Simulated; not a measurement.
# Ru: one candidate structure, part 2 of 2

Aim: relax Ru from this start, alpha-boron type (R-3m, No. 166), and see where it ends.

DFT PBE, scalar-relativistic, plane waves, PAW. The steps go on from the part before.

### 4 The relaxation

input.yaml

```yaml
crystal:
  lattice:
    - [3.3352943355, 1.9256330824, 5.8720758744]
    - [-3.3352943355, 1.9256330824, 5.8720758744]
    - [0.0, -3.8512661649, 5.8720758744]
  atoms:
    - { symbol: Ru, position: [0.0183041193, 0.6364068807, 0.0183041193] }
    - { symbol: Ru, position: [0.0183041193, 0.0183041193, 0.6364068807] }
    - { symbol: Ru, position: [0.6364068807, 0.0183041193, 0.0183041193] }
    - { symbol: Ru, position: [0.9816958807, 0.3635931193, 0.9816958807] }
    - { symbol: Ru, position: [0.3635931193, 0.9816958807, 0.9816958807] }
    - { symbol: Ru, position: [0.9816958807, 0.9816958807, 0.3635931193] }
    - { symbol: Ru, position: [0.2329501694, 0.6094600496, 0.2329501694] }
    - { symbol: Ru, position: [0.2329501694, 0.2329501694, 0.6094600496] }
    - { symbol: Ru, position: [0.6094600496, 0.2329501694, 0.2329501694] }
    - { symbol: Ru, position: [0.7670498306, 0.3905399504, 0.7670498306] }
    - { symbol: Ru, position: [0.3905399504, 0.7670498306, 0.7670498306] }
    - { symbol: Ru, position: [0.7670498306, 0.7670498306, 0.3905399504] }
basis:
  ecutwfc: 420
kpoints:
  mp_grid: { grid: [9, 9, 9] }
hamiltonian:
  xc: pbe
scf:
  occupations: { method: gaussian, width: 0.1 }
output:
  forces: true
  stress: true
  eigenvalues: true
relax:
  adjacent_minimum: "off"
  f_tol: 0.01
  max_steps: 80
  cell: { stress_tol: 0.05 }
```

The log of the run:

```text
Warning: RAYON_NUM_THREADS=4 ignored (pool sized by the plan → 4); use --threads N
Engine: dft, x86_64-unknown-linux-gnu
Pseudopotentials: kind: paw
Pseudopotential: Ru, paw, valence charge 16, recommended cutoff 420 eV (normal), Ru.paw
Functional definition: PBE
  parameter kappa = 0.804
  parameter beta = 0.06672455060314922
  exchange = pbe_x(kappa = kappa, mu = beta*pi^2/3)
  correlation = pbe_c(beta = beta)
Crystal: 12 atoms, lattice volume = 226.282 Å³
Basis set: ecut = 420 eV, 4441 PW (Γ), exchange–correlation on 96×96×96 points (8 copies of the dense FFT grid, shifted against one another)
Bands: 116, of which v1, the nominal top of the filled ones, is band 96 counted from 1 (95 counted from 0)
Symmetry: 12 space group operations
Space group: R-3m (ITA 166), of the structure as read, at distance tolerance 6.1e-5 Å
k-points: 85 of 729
Non-local potential: Ru, projectors of the file, l = 0: 3, l = 1: 2, l = 2: 2, l = 3: 1
PAW form: soft (Blöchl's): semilocal exchange-correlation on the pseudo side does not see the compensation charge
PAW one-centre angular grid: Ru, 590 points (default); XC on 64 Gauss nodes
Initial density: superposition of atomic densities (neutral atoms: chi_scale 0, normalization atom), corrected by the library's trained network
Initial wavefunctions: pseudopotential atomic-orbital guess
Functional: x = pbe(κ = 0.804, μ = 0.2195149727645171), c = pbe(β = 0.06672455060314922)
SCF iter   1: F=—  HF=-70532.856904 eV  |F-HF|=—  |Δ(HF+E_count)|=         —  Δρ=1.51e-2  dr2=1.74e-1  ethr=1.77e-3  ⟨swp⟩=5.1  Hψ=33043  notcnv=0
preconditioner: auto → LDOS  [metal: Δε(μ)=0.003 eV  Ē_g=4.402 eV  σ=0.100 eV  W_gap=0.02  n_scr=64 (ndim 8)  ℏωp=24.2 eV  f_vac=0.055  D(μ)=13.27/eV (n_scr^D=132)  β→1.0]
SCF iter   2: F=—  HF=-70532.855348 eV  |F-HF|=—  |Δ(HF+E_count)|=   1.56e-3  Δρ=5.69e-3  dr2=5.89e-2  ethr=9.04e-5  ⟨swp⟩=2.0  Hψ=19284  notcnv=0  defer=637
SCF iter   3: F=—  HF=-70532.844099 eV  |F-HF|=—  |Δ(HF+E_count)|=   1.12e-2  Δρ=1.59e-3  dr2=7.90e-3  ethr=3.07e-5  ⟨swp⟩=2.1  Hψ=14729  notcnv=0  defer=637
SCF iter   4: F=—  HF=-70532.842588 eV  |F-HF|=—  |Δ(HF+E_count)|=   1.51e-3  Δρ=4.68e-4  dr2=6.68e-4  ethr=4.12e-6  ⟨swp⟩=2.0  Hψ=13898  notcnv=0  defer=637
SCF iter   5: F=—  HF=-70532.842457 eV  |F-HF|=—  |Δ(HF+E_count)|=   1.31e-4  Δρ=1.07e-4  dr2=3.27e-5  ethr=3.48e-7  ⟨swp⟩=2.0  Hψ=14929  notcnv=0  defer=637
SCF iter   6: F=—  HF=-70532.841989 eV  |F-HF|=—  |Δ(HF+E_count)|=   4.68e-4  Δρ=4.43e-5  dr2=8.36e-6  ethr=1.70e-8  ⟨swp⟩=2.0  Hψ=16345  notcnv=0  defer=449
SCF iter   7: F=—  HF=-70532.841990 eV  |F-HF|=—  |Δ(HF+E_count)|=   9.35e-7  Δρ=1.09e-5  dr2=4.06e-7  ethr=4.35e-9  ⟨swp⟩=2.0  Hψ=13222  notcnv=0  defer=414
SCF iter   8: F=-70532.841990 eV  HF=-70532.841990 eV  |F-HF|=7.90e-9  |Δ(HF+E_count)|=   2.88e-8  Δρ=4.17e-6  dr2=4.32e-8  ethr=5.21e-11  ⟨swp⟩=10.0  Hψ=37549  notcnv=0
SCF 1 converged in 8 iterations: F = -70532.841990 eV  dr2 = 4.32e-8
relax step   1: F+E_penalty+E_count = -70532.84198991 eV  Δ(F+E_penalty+E_count) = +0.000e0 eV  max|allowed force component| = 5.194e-2 eV/Å  Δτ_max = 0.0000 Å  P = +0.045 GPa  Ω = 226.282 Å³  (8 SCF iters, dr2 threshold 1.00e-7 eV, accepted)
Crystal: 12 atoms, lattice volume = 226.396 Å³
Initial density: handed on by an earlier stage of this run
Initial wavefunctions: those handed on with the density
iter 1 solved again at ethr=1.16e-7 eV; its pass at ethr=3.10e-3 eV (dr2=2.22e-4 eV) is discarded
SCF iter   1: F=—  HF=-70532.843239 eV  |F-HF|=—  |Δ(HF+E_count)|=         —  Δρ=4.33e-4  dr2=2.30e-4  ethr=1.16e-7  ⟨swp⟩=2.3  Hψ=36763  notcnv=0
preconditioner: auto → LDOS  [metal: Δε(μ)=0.008 eV  Ē_g=4.402 eV  σ=0.100 eV  W_gap=0.04  n_scr=64 (ndim 8)  ℏωp=24.2 eV  f_vac=0.052  D(μ)=14.23/eV (n_scr^D=144)  β→1.0]
SCF iter   2: F=—  HF=-70532.843245 eV  |F-HF|=—  |Δ(HF+E_count)|=   5.29e-6  Δρ=2.11e-4  dr2=8.40e-5  ethr=1.16e-7  ⟨swp⟩=2.0  Hψ=16900  notcnv=0
SCF iter   3: F=—  HF=-70532.842713 eV  |F-HF|=—  |Δ(HF+E_count)|=   5.31e-4  Δρ=5.69e-5  dr2=1.32e-5  ethr=4.37e-8  ⟨swp⟩=2.2  Hψ=16711  notcnv=0
SCF iter   4: F=—  HF=-70532.842711 eV  |F-HF|=—  |Δ(HF+E_count)|=   2.40e-6  Δρ=1.87e-5  dr2=7.05e-7  ethr=6.86e-9  ⟨swp⟩=2.0  Hψ=13962  notcnv=0
SCF iter   5: F=-70532.842711 eV  HF=-70532.842711 eV  |F-HF|=9.31e-10  |Δ(HF+E_count)|=   1.49e-7  Δρ=4.23e-6  dr2=2.99e-8  ethr=8.78e-11  ⟨swp⟩=5.5  Hψ=32827  notcnv=0
SCF 2 converged in 5 iterations: F = -70532.842711 eV  dr2 = 2.99e-8
relax step   2: F+E_penalty+E_count = -70532.84271090 eV  Δ(F+E_penalty+E_count) = -7.210e-4 eV  max|allowed force component| = 7.934e-3 eV/Å  Δτ_max = 0.0031 Å  P = -0.009 GPa  Ω = 226.396 Å³  energy of the carried Pulay correction = -4.266e-5 eV  (5 SCF iters, dr2 threshold 1.69e-7 eV, accepted)
Initial wavefunctions: pseudopotential atomic-orbital guess (no wavefunctions were taken with the density)
iter 1 solved again at ethr=3.37e-7 eV; its pass at ethr=3.10e-3 eV (dr2=6.47e-4 eV) is discarded
SCF iter   1: F=—  HF=-70532.843233 eV  |F-HF|=—  |Δ(HF+E_count)|=         —  Δρ=4.88e-6  dr2=4.30e-8  ethr=3.37e-7  ⟨swp⟩=4.0  Hψ=57519  notcnv=0
eigensolver tolerance schedule: the retry pair's looser diagonalisation over-reported the residual by 15046.57 of it (diagonalisation noise at an unbounded share of the residual, at the tolerance the schedule requests for it); recorded, not acted on — ethr = c·dr2/N_el stays at c = 1.0e-1
SCF iter   2: F=—  HF=-70532.842745 eV  |F-HF|=—  |Δ(HF+E_count)|=   4.88e-4  Δρ=3.49e-6  dr2=2.58e-8  ethr=2.24e-11  ⟨swp⟩=3.1  Hψ=26525  notcnv=0
SCF iter   3: F=—  HF=-70532.842745 eV  |F-HF|=—  |Δ(HF+E_count)|=   7.22e-9  Δρ=1.01e-6  dr2=2.05e-9  ethr=1.34e-11  ⟨swp⟩=2.0  Hψ=13972  notcnv=0
SCF iter   4: F=—  HF=-70532.842745 eV  |F-HF|=—  |Δ(HF+E_count)|=  1.46e-10  Δρ=3.79e-7  dr2=3.34e-10  ethr=1.07e-12  ⟨swp⟩=2.0  Hψ=13971  notcnv=0
SCF iter   5: F=-70532.842745 eV  HF=-70532.842745 eV  |F-HF|=2.91e-11  |Δ(HF+E_count)|=  2.91e-11  Δρ=1.54e-7  dr2=4.23e-11  ethr=1.00e-12  ⟨swp⟩=5.7  Hψ=33522  notcnv=0
SCF 3 converged in 5 iterations: F = -70532.842745 eV  dr2 = 4.23e-11
relax step   3: F+E_penalty+E_count = -70532.84274501 eV  Δ(F+E_penalty+E_count) = -3.411e-5 eV  max|allowed force component| = 7.926e-3 eV/Å  Δτ_max = 0.0000 Å  P = -0.009 GPa  Ω = 226.396 Å³  stress off target by 2.33e-2 GPa  SCF on the basis re-selected at this cell (its energy is not comparable with the rows above)  (5 SCF iters)
basis re-selected at this cell: Δ(F+E_penalty+E_count) = -3.411e-5 eV, ΔP = -0.000 GPa vs the last step (what re-selecting the basis moved, of the pressure what is left beyond the Pulay correction that the steps carried, after the strain that the cell walked since its last selection, with what the two solves' SCF thresholds leave and, on support functions, any second-order correction that the steps lacked; it is no measure of the basis error at this ecutwfc). This SCF's stress stands 2.33e-2 GPa from its target on what of the cell is left free (relax.cell.stress_tol is 5.00e-2 GPa) and its largest allowed force component is 7.93e-3 eV/Å (relax.f_tol is 1.00e-2 eV/Å): within both
SCF converged after 5 iterations
Free energy (F): -70532.842745 eV
Harris-Foulkes:  -70532.842745 eV  (|F-HF|=2.91e-11)
Internal energy: -70532.771620 eV  (E = F + TS)
E sigma→0 (E₀):  -70532.807183 eV
Entropy (-TS):   -0.071125 eV (-5.927 meV/atom)
Fermi energy:    15.572332 eV
--- Per-component energies (eV) ---
  E_band       = -2115.479876
  E_kinetic    = 6170.614237
  E_local      = -23868.972002  (includes V_loc(G=0)·N_el)
  E_nonlocal   = 4133.655456
  E_hartree    = 8487.047708
  E_xc         = -2273.040006
  E_vxc        = -2851.769252  (∫ρ·V_xc dr)
  E_paw        = -41536.635778  (= ΣΔE_a)
  E_vpaw       = -2673.101806  (= ΣTr[D̂ρ^β])
  E_aug_tail   = -0.002025  (compensation charges beyond the density's cutoff)
  E_ewald      = -21645.439210
  E_smearing   = -0.071125  (= −TS)
  E_closure    = -0.000000  (closes the sum)
  Σ components = -70532.842745   (vs F -70532.842745, Δ=0.00e0)
--- Forces (eV/Å), atoms counted from 1 ---
  atom   1  Ru    -0.00681928     0.00393711     0.00792561
  atom   2  Ru     0.00000000    -0.00787423     0.00792561
  atom   3  Ru     0.00681928     0.00393711     0.00792561
  atom   4  Ru     0.00681928    -0.00393711    -0.00792561
  atom   5  Ru    -0.00681928    -0.00393711    -0.00792561
  atom   6  Ru    -0.00000000     0.00787423    -0.00792561
  atom   7  Ru    -0.00365745     0.00211163     0.00063483
  atom   8  Ru    -0.00000000    -0.00422325     0.00063483
  atom   9  Ru     0.00365745     0.00211163     0.00063483
  atom  10  Ru     0.00365745    -0.00211163    -0.00063483
  atom  11  Ru    -0.00365745    -0.00211163    -0.00063483
  atom  12  Ru     0.00000000     0.00422325    -0.00063483
  max |Σ_I F_I| component: 2.60e-18 eV/Å
--- Stress (GPa, compression-positive) ---
       -0.001420       0.000000      -0.000000
        0.000000      -0.001420       0.000000
       -0.000000       0.000000      -0.023297
  P = ⅓ Tr σ = -0.0087 GPa (-0.087 kbar)
--- Band table (eV; the first three rows and the last of 85) ---
  k-point 0: bands = ["-57.4659", "-57.3477", "-57.3477", "-57.2732", "-57.2234", "-57.2143", "-57.2143", "-57.1787", "-57.1360", "-57.1360", "-57.0836", "-57.0836", "-28.3967", "-28.1906", "-28.1906", "-27.8055", "-27.6841", "-27.6421", "-27.5808", "-27.5808", "-27.5558", "-27.5558", "-27.4599", "-27.4599", "-27.4359", "-27.3932", "-27.3693", "-27.3693", "-27.2453", "-27.1168", "-27.1168", "-27.1047", "-27.0532", "-27.0532", "-26.9971", "-26.9835", "-26.9655", "-26.9655", "-26.9401", "-26.9401", "-26.8066", "-26.8066", "-26.7091", "-26.7091", "-26.7071", "-26.6742", "-26.6742", "-26.6409", "8.9674", "9.8416", "10.5580", "11.0133", "11.0133", "11.0144", "11.0144", "11.0842", "11.2115", "11.2999", "11.2999", "11.4923", "11.4923", "11.5578", "11.5901", "11.7684", "11.7684", "12.0069", "12.0232", "12.0232", "12.3211", "12.4138", "12.4138", "12.5308", "12.6525", "12.7001", "12.9625", "12.9625", "13.0568", "13.0568", "13.2966", "13.8083", "13.8083", "13.8479", "13.9658", "14.0037", "14.0037", "14.1114", "14.1555", "14.1555", "14.7665", "14.7665", "14.8870", "14.8870", "15.1724", "15.1724", "15.4981", "15.5989", "15.5989", "16.0150", "16.0150", "16.5613", "16.6539", "16.6539", "16.8009", "17.0104", "17.0914", "17.1950", "17.2573", "17.3573", "17.3573", "17.6675", "17.6675", "18.2273", "18.2273", "18.2279", "18.2279", "18.5039"]
  k-point 1: bands = ["-57.4633", "-57.3522", "-57.3477", "-57.2744", "-57.2222", "-57.2144", "-57.2129", "-57.1810", "-57.1359", "-57.1309", "-57.0860", "-57.0836", "-28.3897", "-28.1948", "-28.1902", "-27.8133", "-27.7001", "-27.6386", "-27.5937", "-27.5885", "-27.5553", "-27.5539", "-27.4658", "-27.4488", "-27.4263", "-27.4189", "-27.3589", "-27.3164", "-27.2471", "-27.1214", "-27.1143", "-27.0997", "-27.0699", "-27.0538", "-27.0037", "-26.9861", "-26.9561", "-26.9560", "-26.9413", "-26.9255", "-26.8156", "-26.8052", "-26.7228", "-26.7109", "-26.7002", "-26.6798", "-26.6733", "-26.6442", "9.0299", "9.9017", "10.5788", "10.9395", "10.9562", "10.9972", "11.0696", "11.0765", "11.1645", "11.2542", "11.3618", "11.4817", "11.5197", "11.5771", "11.6465", "11.7554", "11.8211", "11.9149", "12.0513", "12.0641", "12.2842", "12.3809", "12.4738", "12.5431", "12.5901", "12.6833", "12.8340", "12.9790", "13.1355", "13.1377", "13.2698", "13.6517", "13.7487", "13.8843", "13.9268", "13.9562", "14.0982", "14.1038", "14.1976", "14.2069", "14.6556", "14.7668", "14.8608", "14.9456", "15.1682", "15.1773", "15.4450", "15.6329", "15.6711", "15.9522", "15.9849", "16.5496", "16.5839", "16.6851", "16.7291", "16.9061", "16.9922", "17.0878", "17.2083", "17.3151", "17.3535", "17.6317", "17.7051", "17.8910", "17.9706", "18.2898", "18.5184", "18.6055"]
  k-point 2: bands = ["-57.4556", "-57.3639", "-57.3477", "-57.2765", "-57.2266", "-57.2146", "-57.2060", "-57.1801", "-57.1357", "-57.1213", "-57.0929", "-57.0836", "-28.3697", "-28.2081", "-28.1891", "-27.8286", "-27.7374", "-27.6335", "-27.6138", "-27.6090", "-27.5511", "-27.5378", "-27.5042", "-27.4680", "-27.4122", "-27.3493", "-27.3347", "-27.2678", "-27.2470", "-27.1372", "-27.1236", "-27.0837", "-27.0830", "-27.0519", "-27.0025", "-26.9901", "-26.9499", "-26.9499", "-26.9339", "-26.8951", "-26.8396", "-26.8020", "-26.7434", "-26.7160", "-26.6998", "-26.6968", "-26.6718", "-26.6493", "9.2101", "10.0743", "10.6173", "10.8471", "10.8630", "10.9279", "11.0467", "11.1048", "11.1505", "11.1586", "11.4662", "11.4880", "11.5054", "11.6475", "11.7394", "11.7515", "11.7687", "11.9487", "12.0679", "12.1428", "12.2334", "12.2860", "12.3712", "12.4521", "12.5756", "12.6886", "12.8215", "13.0299", "13.1835", "13.2445", "13.2737", "13.4186", "13.5734", "13.8773", "13.9191", "13.9874", "14.0555", "14.1465", "14.2356", "14.3379", "14.4757", "14.6737", "14.7976", "14.8983", "15.1672", "15.1675", "15.3901", "15.7034", "15.8197", "15.9033", "15.9076", "16.3005", "16.5882", "16.6141", "16.7226", "16.8086", "16.8537", "16.9746", "17.1089", "17.2144", "17.2757", "17.5336", "17.6214", "17.6851", "18.0136", "18.2025", "18.4913", "18.9626"]
  k-point 84: bands = ["-57.4290", "-57.3684", "-57.3628", "-57.3446", "-57.2101", "-57.1743", "-57.1726", "-57.1514", "-57.1364", "-57.1324", "-57.1127", "-57.1098", "-28.3392", "-28.1993", "-28.1937", "-27.9625", "-27.6748", "-27.6229", "-27.5577", "-27.5290", "-27.5252", "-27.5117", "-27.5002", "-27.4402", "-27.4402", "-27.4237", "-27.4130", "-27.3748", "-27.2235", "-27.1960", "-27.1409", "-27.1282", "-27.0333", "-27.0291", "-26.9986", "-26.9189", "-26.9175", "-26.8759", "-26.8749", "-26.8577", "-26.8394", "-26.8231", "-26.8122", "-26.7703", "-26.7585", "-26.6725", "-26.6512", "-26.6503", "9.7029", "10.3035", "10.4030", "10.6743", "10.8044", "10.8153", "10.8397", "10.9390", "10.9811", "11.0461", "11.0746", "11.2761", "11.2999", "11.3130", "11.8609", "12.0378", "12.1007", "12.1266", "12.1898", "12.3441", "12.3726", "12.4500", "12.4527", "12.4729", "12.5874", "12.6102", "12.8715", "13.0187", "13.0998", "13.3450", "13.4147", "13.5946", "13.6958", "13.7012", "13.7854", "13.7925", "13.9359", "14.0040", "14.4117", "14.4598", "14.6571", "14.6763", "14.7867", "15.1336", "15.3093", "15.3341", "15.4526", "15.4572", "15.5658", "15.6640", "15.8253", "16.1201", "16.2867", "16.3452", "16.6291", "16.7601", "16.7678", "17.0354", "17.0769", "17.1101", "17.2816", "17.3421", "17.3880", "17.7660", "18.2209", "18.6377", "18.9211", "19.1439"]
--- Relaxed structure (2 steps of the walk, 2 accepted, 1 SCFs on fresh bases) ---
  F+E_penalty+E_count = -70532.84274501 eV   max|allowed force component| = 7.926e-3 eV/Å   (the final SCF, on the basis selected at the relaxed cell)
  cell:  # Å, volume = 226.3962 Å³
    - [3.3359279102363955, 1.9259988769554997, 5.872799205392181]
    - [-3.3359279102363955, 1.9259988769554997, 5.872799205392181]
    - [3.3260708168011154e-34, -3.851997753961006, 5.872799205375782]
  atoms:
    - { symbol: Ru, position: [0.01815631180624422, 0.6367533906739884, 0.01815631180624422] }
    - { symbol: Ru, position: [0.01815631180624419, 0.01815631180624419, 0.6367533906739883] }
    - { symbol: Ru, position: [0.6367533906739884, 0.01815631180624422, 0.01815631180624422] }
    - { symbol: Ru, position: [0.981843688193756, 0.3632466093260118, 0.9818436881937562] }
    - { symbol: Ru, position: [0.3632466093260118, 0.981843688193756, 0.9818436881937562] }
    - { symbol: Ru, position: [0.981843688193756, 0.981843688193756, 0.3632466093260116] }
    - { symbol: Ru, position: [0.23299689671595625, 0.6089715867624408, 0.2329968967159562] }
    - { symbol: Ru, position: [0.2329968967159562, 0.2329968967159562, 0.6089715867624408] }
    - { symbol: Ru, position: [0.6089715867624408, 0.23299689671595625, 0.2329968967159562] }
    - { symbol: Ru, position: [0.767003103284044, 0.3910284132375594, 0.7670031032840439] }
    - { symbol: Ru, position: [0.3910284132375594, 0.767003103284044, 0.7670031032840439] }
    - { symbol: Ru, position: [0.767003103284044, 0.767003103284044, 0.3910284132375594] }
```

Wall time 47 s (4 threads of an x86-64 CPU, shared host); peak memory 1.9 GiB.

Relaxation path:

| step | E - E(step 1) (eV/cell) | largest force component (eV/Å) | pressure (GPa) | volume (Å³) |
| --- | --- | --- | --- | --- |
| 1 | 0.0000 | 0.0519 | 0.04 | 226.28 |
| 2 | -0.0007 | 0.0079 | -0.01 | 226.40 |
| 3 | -0.0008 | 0.0079 | -0.01 | 226.40 |

Step 1 is the start. Step 3 repeats the geometry before it on a plane-wave basis chosen anew for that cell, so its energy need not be comparable with the rows above.

Lengths and angles in the start's conventional setting:

|  | before | after | change |
| --- | --- | --- | --- |
| a (Å) | 6.671 | 6.672 | 0.0 % |
| b (Å) | 6.671 | 6.672 | 0.0 % |
| c (Å) | 17.616 | 17.618 | 0.0 % |
| volume (Å³/atom) | 18.86 | 18.87 | +0.1 % |
| shortest distance (Å) | 2.226 | 2.229 | +0.1 % |
| space group (0.01 Å) | R-3m | R-3m | same |

The run keeps the 12 symmetry operations of the start, so it could not have lowered the symmetry.

### 5 Results

The summary covers parts 1 to 2. Changes of volume or cell count from the first structure of part 1.

```
           quantity                                                                        value
cell (conventional)  a = 6.672 Å, b = 6.672 Å, c = 17.618 Å, α = 90.00°, β = 90.00°, γ = 120.00°
        space group                                                               R-3m (No. 166)
             volume                                                                18.87 Å³/atom
    gap on the mesh                                                                 none (metal)
```

What this shows: The space group stayed R-3m, and from the first guess the volume went from 14.42 to 18.87 Å³/atom.
